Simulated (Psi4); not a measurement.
# wB97X/6-311+G(d,p) run of CH2BClN− (SMILES N#C[BH2-]Cl), part 2 of 2

Psi4 1.11. Earlier steps stand in the parts before.

### 3 The triplet, same level

Input file ch2bcln.json:

```json
{
  "schema_name": "qcschema_input",
  "schema_version": 1,
  "molecule": {
    "schema_name": "qcschema_molecule",
    "schema_version": 2,
    "symbols": ["N", "C", "B", "Cl", "H", "H"],
    "geometry": [1.41434662, -3.68271717, 1.51852722, 0.76959096, -1.74208182, 0.76227772, -0.02800574, 0.90054898, -0.2277309, -3.31883151, 0.54216243, -1.62990768, 1.34648656, 1.58827701, -1.90484393, -0.18358689, 2.39381057, 1.48169646],
    "molecular_charge": -1,
    "molecular_multiplicity": 3,
    "fix_symmetry": "c1",
    "fix_com": true,
    "fix_orientation": true
  },
  "driver": "gradient",
  "model": {
    "method": "wb97x",
    "basis": "6-311+G**"
  },
  "keywords": {
    "reference": "uks",
    "puream": true,
    "e_convergence": 1e-09,
    "d_convergence": 1e-08,
    "scf_type": "pk",
    "dft_radial_points": 99,
    "dft_spherical_points": 590,
    "maxiter": 200,
    "scf_properties": ["LOWDIN_CHARGES", "QUADRUPOLE", "WIBERG_LOWDIN_INDICES"]
  }
}
```

The run is started by

```sh
$ psi4 --qcschema ch2bcln.json -n 1 --memory 1600MB
```

stdout:

```text
Psi4 1.11 release

gradient() will perform analytic gradient computation.

   => Loading Basis Set <=

    Name: 6-311+G**
    Role: ORBITAL
    Keyword: BASIS

         ---------------------------------------------------------
                                   SCF
                              UKS Reference
                        1 Threads,   1525 MiB Core
         ---------------------------------------------------------

  ==> Geometry <==

    Molecular point group: c1
    Full point group: C1

    Geometry (in Bohr), charge = -1, multiplicity = 3:

       Center              X                  Y                   Z               Mass
    ------------   -----------------  -----------------  -----------------  -----------------
         N            1.414346620000    -3.682717170000     1.518527220000    14.003074004430
         C            0.769590960000    -1.742081820000     0.762277720000    12.000000000000
         B           -0.028005740000     0.900548980000    -0.227730900000    11.009305360000
         CL          -3.318831510000     0.542162430000    -1.629907680000    34.968852682000
         H            1.346486560000     1.588277010000    -1.904843930000     1.007825032230
         H           -0.183586890000     2.393810570000     1.481696460000     1.007825032230

  Running in c1 symmetry.

  Rotational constants: A =      0.34814  B =      0.09276  C =      0.07457 [cm^-1]
  Rotational constants: A =  10437.07594  B =   2780.85812  C =   2235.43959 [MHz]
  Nuclear repulsion =  112.953645730134340

  Charge       = -1
  Multiplicity = 3
  Electrons    = 38
  Nalpha       = 20
  Nbeta        = 18

  ==> Algorithm <==

  SCF Algorithm Type is PK.
  DIIS enabled.
  MOM disabled.
  Fractional occupation disabled.
  Guess Type is SAD.
  Energy threshold   = 1.00e-09
  Density threshold  = 1.00e-08
  Integral threshold = 1.00e-12

  ==> Primary Basis <==

  Basis Set: 6-311+G**
    Blend: 6-311+G**
    Number of shells: 52
    Number of basis functions: 108
    Number of Cartesian functions: 112
    Spherical Harmonics?: true
    Max angular momentum: 2

  ==> DFT Potential <==

   => LibXC <=

    Version 7.1.2

   => Composite Functional: WB97X <=

    wB97X Hyb-GGA Exchange-Correlation Functional

    Deriv               =              1
    GGA                 =           TRUE
    Meta                =          FALSE

    Exchange Hybrid     =           TRUE
    MP2 Hybrid          =          FALSE

   => Exchange-Correlation Functionals <=

    1.0000   wB97X range-separated functional

   => Exact (HF) Exchange <=

    0.8423            HF,LR [omega = 0.3000]
    0.1577               HF

   => LibXC Density Thresholds  <==

    XC_HYB_GGA_XC_WB97X:  1.00E-14

   => Molecular Quadrature <=

    Radial Scheme          =       TREUTLER
    Pruning Scheme         =           NONE
    Nuclear Scheme         =       TREUTLER

    Blocking Scheme        =         OCTREE
    BS radius alpha        =              1
    Pruning alpha          =              1
    Radial Points          =             99
    Spherical Points       =            590
    Total Points           =         338357
    Total Blocks           =           2510
    Max Points             =            256
    Max Functions          =            103
    Weights Tolerance      =       1.00E-15

  ==> Integral Setup <==

  Using in-core PK algorithm.
   Calculation information:
      Number of atoms:                   6
      Number of AO shells:              52
      Number of primitives:             95
      Number of atomic orbitals:       112
      Number of basis functions:       108

      Integral cutoff                 1.00e-12
      Number of threads:                 1

  Performing in-core PK
  Using 51976323 doubles for integral storage.
  We computed 841647 shell quartets total.
  Whereas there are 950131 unique shell quartets.

  Computing range-separated integrals for PK
  We computed 841647 wK shell quartets total.
  Whereas there are 950131 wK unique shell quartets.

  ==> DiskJK: Disk-Based J/K Matrices <==

    J tasked:                  Yes
    K tasked:                  Yes
    wK tasked:                 Yes
    Omega:               3.000E-01
    Memory [MiB]:             1037
    Schwarz Cutoff:          1E-12

  Cached 12.5% of DFT collocation blocks in 0.102 [GiB].

  Minimum eigenvalue in the overlap matrix is 5.3622415291E-04.
  Reciprocal condition number of the overlap matrix is 6.6735869887E-05.
    Using symmetric orthogonalization.

  ==> Pre-Iterations <==

  SCF Guess: Superposition of Atomic Densities via on-the-fly atomic UHF (no occupation information).

   -------------------------
    Irrep   Nso     Nmo
   -------------------------
     A        108     108
   -------------------------
    Total     108     108
   -------------------------

  ==> Iterations <==

                        Total Energy        Delta E     RMS |[F,P]|

   @UKS iter SAD:  -578.08758141862256   -5.78088e+02   0.00000e+00
   @UKS iter   1:  -578.62319881499207   -5.35617e-01   7.05844e-03 DIIS/ADIIS
   @UKS iter   2:  -577.74468303239166    8.78516e-01   1.20847e-02 DIIS/ADIIS
   @UKS iter   3:  -578.92099000821361   -1.17631e+00   2.89296e-03 DIIS/ADIIS
   @UKS iter   4:  -578.97516940889636   -5.41794e-02   1.08172e-03 DIIS/ADIIS
   @UKS iter   5:  -578.98699957784061   -1.18302e-02   4.74562e-04 DIIS/ADIIS
   @UKS iter   6:  -578.99001832662930   -3.01875e-03   3.04430e-04 DIIS/ADIIS
   @UKS iter   7:  -578.99200229550354   -1.98397e-03   1.85333e-04 DIIS/ADIIS
   @UKS iter   8:  -578.99337806881249   -1.37577e-03   8.86334e-05 DIIS
   @UKS iter   9:  -578.99394622640511   -5.68158e-04   6.52140e-05 DIIS
   @UKS iter  10:  -578.99442290538627   -4.76679e-04   5.35030e-05 DIIS
   @UKS iter  11:  -578.99498623024306   -5.63325e-04   3.85916e-05 DIIS
   @UKS iter  12:  -578.99536570880741   -3.79479e-04   2.36000e-05 DIIS
   @UKS iter  13:  -578.99553057432979   -1.64866e-04   8.88326e-06 DIIS
   @UKS iter  14:  -578.99554988572254   -1.93114e-05   3.91445e-06 DIIS
   @UKS iter  15:  -578.99555205690820   -2.17119e-06   3.40781e-06 DIIS
   @UKS iter  16:  -578.99555380338415   -1.74648e-06   3.21571e-06 DIIS
   @UKS iter  17:  -578.99555476093133   -9.57547e-07   2.26218e-06 DIIS
   @UKS iter  18:  -578.99555592024217   -1.15931e-06   1.82419e-06 DIIS
   @UKS iter  19:  -578.99555698907716   -1.06883e-06   1.13833e-06 DIIS
   @UKS iter  20:  -578.99555742994414   -4.40867e-07   4.83455e-07 DIIS
   @UKS iter  21:  -578.99555749423530   -6.42912e-08   2.75031e-07 DIIS
   @UKS iter  22:  -578.99555750893535   -1.47000e-08   1.54853e-07 DIIS
   @UKS iter  23:  -578.99555751087416   -1.93882e-09   9.77885e-08 DIIS
   @UKS iter  24:  -578.99555751200489   -1.13073e-09   7.65866e-08 DIIS
   @UKS iter  25:  -578.99555751283310   -8.28209e-10   6.63918e-08 DIIS
   @UKS iter  26:  -578.99555751375374   -9.20636e-10   5.55133e-08 DIIS
   @UKS iter  27:  -578.99555751477465   -1.02091e-09   4.39213e-08 DIIS
   @UKS iter  28:  -578.99555751558171   -8.07063e-10   3.01558e-08 DIIS
   @UKS iter  29:  -578.99555751593368   -3.51974e-10   2.24663e-08 DIIS
   @UKS iter  30:  -578.99555751607124   -1.37561e-10   1.30190e-08 DIIS
   @UKS iter  31:  -578.99555751611194   -4.06999e-11   7.72516e-09 DIIS
  Energy and wave function converged.

  ==> Post-Iterations <==

   Electrons on quadrature grid:
      Nalpha   =   20.0000034008 ; deviation = 3.401e-06
      Nbeta    =   17.9999999371 ; deviation = -6.294e-08
      Ntotal   =   38.0000033379 ; deviation = 3.338e-06

   @Spin Contamination Metric:   7.318531809E-03
   @S^2 Expected:                2.000000000E+00
   @S^2 Observed:                2.007318532E+00
   @S   Expected:                1.000000000E+00
   @S   Observed:                1.000000000E+00

    Orbital Energies [Eh]
    ---------------------

    Alpha Occupied:

       1A   -101.450909     2A    -14.249531     3A    -10.136259
       4A     -9.483144     5A     -7.249748     6A     -7.240089
       7A     -7.233945     8A     -6.733579     9A     -0.896877
      10A     -0.876278    11A     -0.597060    12A     -0.437272
      13A     -0.419574    14A     -0.399090    15A     -0.349355
      16A     -0.346928    17A     -0.316910    18A     -0.307329
      19A     -0.293665    20A      0.033195

    Alpha Virtual:

      21A      0.161351    22A      0.165908    23A      0.172342
      24A      0.208179    25A      0.224473    26A      0.229190
      27A      0.240779    28A      0.246430    29A      0.256523
[... 25 lines of this table left out ...]
     105A     26.126136   106A     26.509278   107A     36.037428
     108A    215.703489

    Beta Occupied:

       1A   -101.446168     2A    -14.247882     3A    -10.136697
       4A     -9.479224     5A     -7.237103     6A     -7.236907
       7A     -7.230797     8A     -6.732478     9A     -0.891844
      10A     -0.840533    11A     -0.579247    12A     -0.426042
      13A     -0.382171    14A     -0.365787    15A     -0.342526
      16A     -0.302761    17A     -0.298372    18A     -0.288086

    Beta Virtual:

      19A     -0.042432    20A      0.204526    21A      0.214972
      22A      0.250454    23A      0.254673    24A      0.264751
      25A      0.279465    26A      0.301590    27A      0.310712
[... 26 lines of this table left out ...]
     106A     26.509577   107A     36.040176   108A    215.707916

    Final Occupation by Irrep:
              A
    DOCC [    18 ]
    SOCC [     2 ]
    NA   [    20 ]
    NB   [    18 ]

  @UKS Final Energy:  -578.99555751611194

   => Energetics <=

    Nuclear Repulsion Energy =            112.9536457301343404
    One-Electron Energy =               -1023.8650030316381390
    Two-Electron Energy =                 365.3405170292194839
    DFT Exchange-Correlation Energy =     -33.4247172438275513
    Empirical Dispersion Energy =           0.0000000000000000
    VV10 Nonlocal Energy =                  0.0000000000000000
    Total Energy =                       -578.9955575161119441

  UHF NO Occupations:
  HONO-2 :   18  A 1.9982018
  HONO-1 :   19  A 1.0000000
  HONO-0 :   20  A 1.0000000
  LUNO+0 :   21  A 0.0017982
  LUNO+1 :   22  A 0.0004753
  LUNO+2 :   23  A 0.0004621
  LUNO+3 :   24  A 0.0003923

Computation Completed

Properties will be evaluated at   0.000000,   0.000000,   0.000000 [a0]

Properties computed using the SCF density matrix

 Multipole Moments:

 ------------------------------------------------------------------------------------
     Multipole            Electronic (a.u.)      Nuclear  (a.u.)        Total (a.u.)
 ------------------------------------------------------------------------------------

 L = 1.  Multiply by 2.5417464519 to convert [e a0] to [Debye]
 Dipole X            :         42.7817467          -40.8792926            1.9024541
 Dipole Y            :         18.4561787          -18.5299173           -0.0737386
 Dipole Z            :         14.9454461          -14.0668757            0.8785704
 Magnitude           :                                                    2.0968202

 L = 2.  Multiply by 1.3450342976 to convert [e a0^2] to [Debye ang]
 Quadrupole XX       :       -249.8952350          206.6558319          -43.2394031
 Quadrupole XY       :         79.9419771          -73.5204717            6.4215054
 Quadrupole XZ       :       -111.9620800          107.7085536           -4.2535264
[... 5 lines of this table left out ...]
 Traceless ZZ        :         67.8023133          -65.1200653            2.6822480

 ------------------------------------------------------------------------------------
  Lowdin Charges: (a.u.)
   Center  Symbol    Alpha    Beta     Spin     Total
       1     N     3.63946  3.53037  0.10909 -0.16984
       2     C     3.09048  3.06239  0.02809 -0.15287
       3     B     3.43852  2.66202  0.77649 -1.10054
       4    CL     8.80635  7.97050  0.83585  0.22315
       5     H     0.51260  0.38739  0.12520  0.10001
       6     H     0.51260  0.38733  0.12527  0.10007

  Total alpha = 20.00000, Total beta = 18.00000, Total charge = -1.00000

  Wiberg Bond Indices using Orthogonal Lowdin Orbitals:

  Total Bond Index:
  Irrep: 1 Size: 6 x 6

                 1                   2                   3                   4                   5

    1     0.00000000000000     3.22838833349235     0.24543153358387     0.08997748680000     0.01613631976515
    2     3.22838833349235     0.00000000000000     1.19784994851339     0.17483240908647     0.07417002138947
    3     0.24543153358387     1.19784994851339     0.00000000000000     1.59747102185643     0.76884881092963
    4     0.08997748680000     0.17483240908647     1.59747102185643     0.00000000000000     0.13310324287993
    5     0.01613631976515     0.07417002138947     0.76884881092963     0.13310324287993     0.00000000000000
    6     0.01615683025208     0.07419974200816     0.76874822562237     0.13311248615444     0.04476534199213

                 6

    1     0.01615683025208
    2     0.07419974200816
    3     0.76874822562237
    4     0.13311248615444
    5     0.04476534199213
    6     0.00000000000000

  Alpha Contribution:
  Irrep: 1 Size: 6 x 6

                 1                   2                   3                   4                   5

    1     0.00000000000000     1.59964840647478     0.13725475507962     0.02974385562354     0.01148997035913
    2     1.59964840647478     0.00000000000000     0.65583240381728     0.08827134130557     0.03834392438828
    3     0.13725475507962     0.65583240381728     0.00000000000000     0.78118607226886     0.45594021705316
    4     0.02974385562354     0.08827134130557     0.78118607226886     0.00000000000000     0.02794301755419
    5     0.01148997035913     0.03834392438828     0.45594021705316     0.02794301755419     0.00000000000000
    6     0.01150955049827     0.03835537000337     0.45591461141643     0.02793586332602     0.01084617123114

                 6

    1     0.01150955049827
    2     0.03835537000337
    3     0.45591461141643
    4     0.02793586332602
    5     0.01084617123114
    6     0.00000000000000

  Beta Contribution:
  Irrep: 1 Size: 6 x 6

                 1                   2                   3                   4                   5

    1     0.00000000000000     1.62873992701757     0.10817677850425     0.06023363117647     0.00464634940602
    2     1.62873992701757     0.00000000000000     0.54201754469611     0.08656106778090     0.03582609700119
    3     0.10817677850425     0.54201754469611     0.00000000000000     0.81628494958757     0.31290859387647
    4     0.06023363117647     0.08656106778090     0.81628494958757     0.00000000000000     0.10516022532574
    5     0.00464634940602     0.03582609700119     0.31290859387647     0.10516022532574     0.00000000000000
    6     0.00464727975380     0.03584437200479     0.31283361420594     0.10517662282842     0.03391917076099

                 6

    1     0.00464727975380
    2     0.03584437200479
    3     0.31283361420594
    4     0.10517662282842
    5     0.03391917076099
    6     0.00000000000000

  Atomic Valences:

 #  #
 Irrep: 1
      1:    3.596090503893453
      2:    4.749440454489837
      3:    4.578349540505688
      4:    2.128496646777276
      5:    1.037023736956305
      6:    1.036982626029178

	total time  =         48 seconds =       0.80 minutes

         ------------------------------------------------------------
                                   SCF GRAD
         ------------------------------------------------------------

  ==> Geometry <==

    Molecular point group: c1
    Full point group: C1

    Geometry (in Bohr), charge = -1, multiplicity = 3:

       Center              X                  Y                   Z               Mass
    ------------   -----------------  -----------------  -----------------  -----------------
         N            1.414346620000    -3.682717170000     1.518527220000    14.003074004430
         C            0.769590960000    -1.742081820000     0.762277720000    12.000000000000
         B           -0.028005740000     0.900548980000    -0.227730900000    11.009305360000
         CL          -3.318831510000     0.542162430000    -1.629907680000    34.968852682000
         H            1.346486560000     1.588277010000    -1.904843930000     1.007825032230
         H           -0.183586890000     2.393810570000     1.481696460000     1.007825032230

  Nuclear repulsion =  112.953645730134340

  ==> Basis Set <==

  Basis Set: 6-311+G**
    Blend: 6-311+G**
    Number of shells: 52
    Number of basis functions: 108
    Number of Cartesian functions: 112
    Spherical Harmonics?: true
    Max angular momentum: 2

  ==> DirectJKGrad: Integral-Direct SCF Gradients <==

    Gradient:                    1
    J tasked:                  Yes
    K tasked:                  Yes
    wK tasked:                 Yes
    Omega:               3.000E-01
    Integrals threads:           1
    Schwarz Cutoff:          1E-12

  ==> DFT Potential <==

   => LibXC <=

    Version 7.1.2

   => Composite Functional: WB97X <=

    wB97X Hyb-GGA Exchange-Correlation Functional

    Deriv               =              1
    GGA                 =           TRUE
    Meta                =          FALSE

    Exchange Hybrid     =           TRUE
    MP2 Hybrid          =          FALSE

   => Exchange-Correlation Functionals <=

    1.0000   wB97X range-separated functional

   => Exact (HF) Exchange <=

    0.8423            HF,LR [omega = 0.3000]
    0.1577               HF

   => LibXC Density Thresholds  <==

    XC_HYB_GGA_XC_WB97X:  1.00E-14

   => Molecular Quadrature <=

    Radial Scheme          =       TREUTLER
    Pruning Scheme         =           NONE
    Nuclear Scheme         =       TREUTLER

    Blocking Scheme        =         OCTREE
    BS radius alpha        =              1
    Pruning alpha          =              1
    Radial Points          =             99
    Spherical Points       =            590
    Total Points           =         338357
    Total Blocks           =           2510
    Max Points             =            256
    Max Functions          =            103
    Weights Tolerance      =       1.00E-15

  -Total Gradient:
     Atom            X                  Y                   Z
    ------   -----------------  -----------------  -----------------
       1       -0.005886477451     0.011468154105    -0.005370024789
       2        0.000547993305    -0.006718528014     0.001803283305
       3        0.016625440319     0.033168937379    -0.000399095451
       4       -0.010097778351    -0.010213975234    -0.002137209540
       5       -0.001743927495    -0.013274214568     0.005572758153
       6        0.000560469972    -0.014452501729     0.000538112658

	total time  =          7 seconds =       0.12 minutes

    Psi4 run time: 0:00:55.50
```

The result, in JSON:

```text
{
 "driver": "gradient",
 "model": {
  "method": "wb97x",
  "basis": "6-311+G**"
 },
 "success": true,
 "return_result": [-0.005886477451147926, 0.011468154104746664, -0.005370024788608346, 0.0005479933047179419, -0.0067185280142852966, 0.0018032833047336994, 0.016625440319334318, 0.03316893737879393, -0.00039909545134123123, -0.010097778351203193, -0.010213975233942088, -0.00213720954029821, -0.0017439274949778566, -0.013274214568000632, 0.005572758153046406, 0.0005604699720340462, -0.014452501728796821, 0.0005381126582052614],
 "properties": {
  "calcinfo_nbasis": 108,
  "calcinfo_nmo": 108,
  "calcinfo_nalpha": 20,
  "calcinfo_nbeta": 18,
  "calcinfo_natom": 6,
  "nuclear_repulsion_energy": 112.95364573013434,
  "return_energy": -578.995557516112,
  "return_gradient": [-0.005886477451147926, 0.011468154104746664, -0.005370024788608346, 0.0005479933047179419, -0.0067185280142852966, 0.0018032833047336994, 0.016625440319334318, 0.03316893737879393, -0.00039909545134123123, -0.010097778351203193, -0.010213975233942088, -0.00213720954029821, -0.0017439274949778566, -0.013274214568000632, 0.005572758153046406, 0.0005604699720340462, -0.014452501728796821, 0.0005381126582052614],
  "scf_one_electron_energy": -1023.8650030316381,
  "scf_two_electron_energy": 365.3405170292195,
  "scf_xc_energy": -33.42471724382755,
  "scf_dipole_moment": [1.9024541316119326, -0.07373863388478696, 0.8785704098468532],
  "scf_total_energy": -578.995557516112,
  "scf_total_gradient": [-0.005886477451147926, 0.011468154104746664, -0.005370024788608346, 0.0005479933047179419, -0.0067185280142852966, 0.0018032833047336994, 0.016625440319334318, 0.03316893737879393, -0.00039909545134123123, -0.010097778351203193, -0.010213975233942088, -0.00213720954029821, -0.0017439274949778566, -0.013274214568000632, 0.005572758153046406, 0.0005604699720340462, -0.014452501728796821, 0.0005381126582052614],
  "scf_iterations": 31
 }
}
```

It took 56 s on 1 thread of Intel Xeon 6975P-C (Granite Rapids), shared host; peak memory 0.72 GiB.

### 4 Results

The summary covers parts 1 to 2.

Level: wB97X/6-311+G**.

```
                                                      quantity          value
                                         singlet: total energy  -579.23126 Eh
                                          singlet: HOMO energy       -5.32 eV
                                          singlet: LUMO energy        5.12 eV
singlet: HOMO–LUMO gap (to an unbound level, set by the basis)       10.44 eV
                             singlet: largest force on an atom     0.691 eV/Å
                                         triplet: total energy  -578.99556 Eh
                   triplet: HOMO energy (highest over α and β)        0.90 eV
                                                 triplet: ⟨S²⟩          2.007
                             triplet: largest force on an atom     1.908 eV/Å
              vertical energy of the triplet above the singlet       6.414 eV
```

**Reading.** At this shape the triplet lies 6.41 eV (148 kcal/mol) above the singlet. For an anion a state so high probably lies above electron detachment. The largest force (singlet) is 0.69 eV/Å: the shape isn't a stationary point for this species at this level. The HOMO (triplet) lies at positive energy, 0.90 eV; only total energies tell whether the electron is bound.
